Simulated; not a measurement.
# C2H4ClI: the cost of one run

Method: PBE0-D4, def2-SVP first, then def2-TZVP; program: unnamed code, Gaussian basis.

105 further runs of the same task are left out: 105 set aside as unsound or not needed. Runs told in other sessions of the task aren't counted.

### 1 Starting geometry

The guess: 8 atoms, charge 0, spin multiplicity 1.

Atoms are counted from 1 here; the program's logs count them from 0.

Bond lengths: C2–H3 1.075 Å, C2–H4 1.075 Å, C2–C5 1.417 Å, C5–Cl6 1.778 Å, C5–H7 1.090 Å, C5–H8 1.165 Å. Angles: H3–C2–H4 118.5°, H3–C2–C5 120.0°, H4–C2–C5 121.4°, C2–C5–Cl6 116.3°, C2–C5–H7 115.8°, C2–C5–H8 103.6°, Cl6–C5–H7 110.0°, Cl6–C5–H8 104.5°, H7–C5–H8 105.1°.

Geometry (Å):

```xyz
8
charge 0, multiplicity 1
I    -2.6379    0.7891   -0.2038
C     0.0700   -0.8813   -0.2589
H    -0.3910   -1.6312    0.3582
H     0.0995   -1.0380   -1.3220
C     0.5707    0.3080    0.3266
Cl    1.7162    1.2486   -0.6556
H     0.9427    0.2152    1.3470
H    -0.3702    0.9895    0.4085
```

Distances that are to change: I1–H8 2.36 Å, I1–C2 3.18 Å, C5–H8 1.16 Å.

### 2 Relaxing the guess with the reacting distances held

Contents of hold/in.yaml:

```yaml
crystal:
  periodic: [false, false, false]
  atoms:
    - {symbol: I, position_ang: [-2.637900, 0.789100, -0.203800]}
    - {symbol: C, position_ang: [0.070000, -0.881300, -0.258900]}
    - {symbol: H, position_ang: [-0.391000, -1.631200, 0.358200]}
    - {symbol: H, position_ang: [0.099500, -1.038000, -1.322000]}
    - {symbol: C, position_ang: [0.570700, 0.308000, 0.326600]}
    - {symbol: Cl, position_ang: [1.716200, 1.248600, -0.655600]}
    - {symbol: H, position_ang: [0.942700, 0.215200, 1.347000]}
    - {symbol: H, position_ang: [-0.370200, 0.989500, 0.408500]}
basis:
  gaussian: {orbitals: def2-SVP}
hamiltonian: {xc: pbe0, dispersion: d4}
relax: {f_tol: 0.04, max_steps: 150, escape_saddle: false, constraints: [{distance: [0, 7]}, {distance: [0, 1]}, {distance: [4, 7]}]}
```

Command:

```sh
dft run in.yaml --threads 4 --pin off --events-out ev --progress --plain --max-ram 9574MiB
```

**Question.** How long does this run take on 4 threads of Intel Xeon 6975P-C, shared host?

About 5 s.
